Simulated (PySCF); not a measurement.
# SiHSClF2 (SMILES F[Si](F)(S)Cl): BP86/def2-TZVP

What is the vertical ionisation energy of SiHSClF2 at BP86/def2-TZVP? 

The calculation is run with PySCF 2.14.0.

2 further runs of the same task are left out: 2 set aside as unsound or not needed.

## (1) The system as given

SiHSClF2 has 6 atoms, charge 0, and is taken as a singlet. As SMILES, `F[Si](F)(S)Cl`. The coordinates come from a PBE0-D4/def2-TZVP relaxation. This is one conformer, not always the lowest.

Bond lengths: F1–Si2 1.577 Å, Si2–F3 1.575 Å, Si2–S4 2.095 Å, Si2–Cl5 2.020 Å, S4–H6 1.345 Å. Angles: F1–Si2–F3 107.6°, F1–Si2–S4 112.3°, F1–Si2–Cl5 106.7°, F3–Si2–S4 106.6°, F3–Si2–Cl5 109.4°, S4–Si2–Cl5 114.0°, Si2–S4–H6 92.5°.

## (2) A single-point energy at BP86/def2-TZVP

File job.py:

```python
# F[Si](F)(S)Cl
from pyscf import gto, dft

mol = gto.M(
    atom='''
F      0.963400    -0.052900     1.442800
Si     0.337800    -0.341700     0.024100
F      0.460600    -1.889100    -0.244500
S     -1.704700     0.119100    -0.051300
Cl     1.458000     0.665600    -1.322100
H     -1.473100     1.435000     0.104800
''',
    verbose=3,
    basis='def2-tzvp',
    max_memory=1860,
    spin=0,
)

myscf = dft.RKS(mol, xc='bp86')
myscf.conv_tol = 1e-10
myscf.grids.level = 4
myscf.kernel()
if not myscf.converged:
    myscf = myscf.newton().run(myscf.mo_coeff, myscf.mo_occ)

e_final = myscf.e_tot
print('E = %.10f Eh' % e_final)
```

Launch:

```bash
$ OMP_NUM_THREADS=1 python job.py
```

The log of the run:

```text
converged SCF energy = -1348.62905888546
E = -1348.6290588855 Eh
```

It took 41 s on 1 thread of Arm Neoverse V1, shared host; peak memory 1.6 GiB.

## (3) The doublet cation, same level

File input.xyz:

```xyz
6

F      0.963400    -0.052900     1.442800
Si     0.337800    -0.341700     0.024100
F      0.460600    -1.889100    -0.244500
S     -1.704700     0.119100    -0.051300
Cl     1.458000     0.665600    -1.322100
H     -1.473100     1.435000     0.104800
```

File run.py:

```python
from pyscf import gto, dft

mol = gto.M(
    atom='input.xyz',
    max_memory=1860,
    spin=1,
    charge=1,
    basis='def2-tzvp',
    verbose=3,
)

mf = dft.UKS(mol, xc='bp86')
mf.grids.level = 4
mf.conv_tol = 1e-10
mf.kernel()
if not mf.converged:
    mf = mf.newton().run(mf.mo_coeff, mf.mo_occ)

energy = mf.e_tot
print('E(%s) = %.9f' % ('BP86', energy))
```

Launch:

```bash
$ OMP_NUM_THREADS=1 python run.py
```

The log of the run:

```text
WARN: HOMO -0.298293297952232 >= LUMO -0.298293297952235

WARN: HOMO -0.435921630032174 >= LUMO -0.435415219262173

SCF not converged.
SCF energy = -1348.2412478035 after 50 cycles  <S^2> = 0.75314184  2S+1 = 2.0031394
converged SCF energy = -1348.24124780684  <S^2> = 0.75314208  2S+1 = 2.0031396
E(BP86) = -1348.241247807
```

It took 2.1 min on 1 thread of Arm Neoverse V1, shared host; peak memory 1.8 GiB.

## (4) What came out

Level: BP86/def2-TZVP.

| quantity | value |
| --- | --- |
| singlet SiHSClF2: total energy | -1348.62906 Eh |
| singlet SiHSClF2: dipole moment | 1.50 D |
| singlet SiHSClF2: HOMO energy | -7.20 eV |
| singlet SiHSClF2: LUMO energy | -1.29 eV |
| singlet SiHSClF2: HOMO–LUMO gap | 5.91 eV |
| doublet cation: total energy | -1348.24125 Eh |
| doublet cation: HOMO energy (highest over α and β) | -14.30 eV |
| doublet cation: LUMO energy (lowest over α and β) | -13.76 eV |
| doublet cation: ⟨S²⟩ | 0.753 |
| vertical ionisation energy (to the doublet cation) | 10.553 eV |

**Reading.** Removing an electron at fixed nuclei costs 10.55 eV (243 kcal/mol). The negative HOMO energy of the first species, 7.20 eV, lies 3.35 eV below that difference. Mulliken charges (singlet SiHSClF2) run from -0.24 on F3 to +0.70 on Si2. Mulliken charges (doublet cation) run from -0.16 on F3 to +0.68 on Si2.
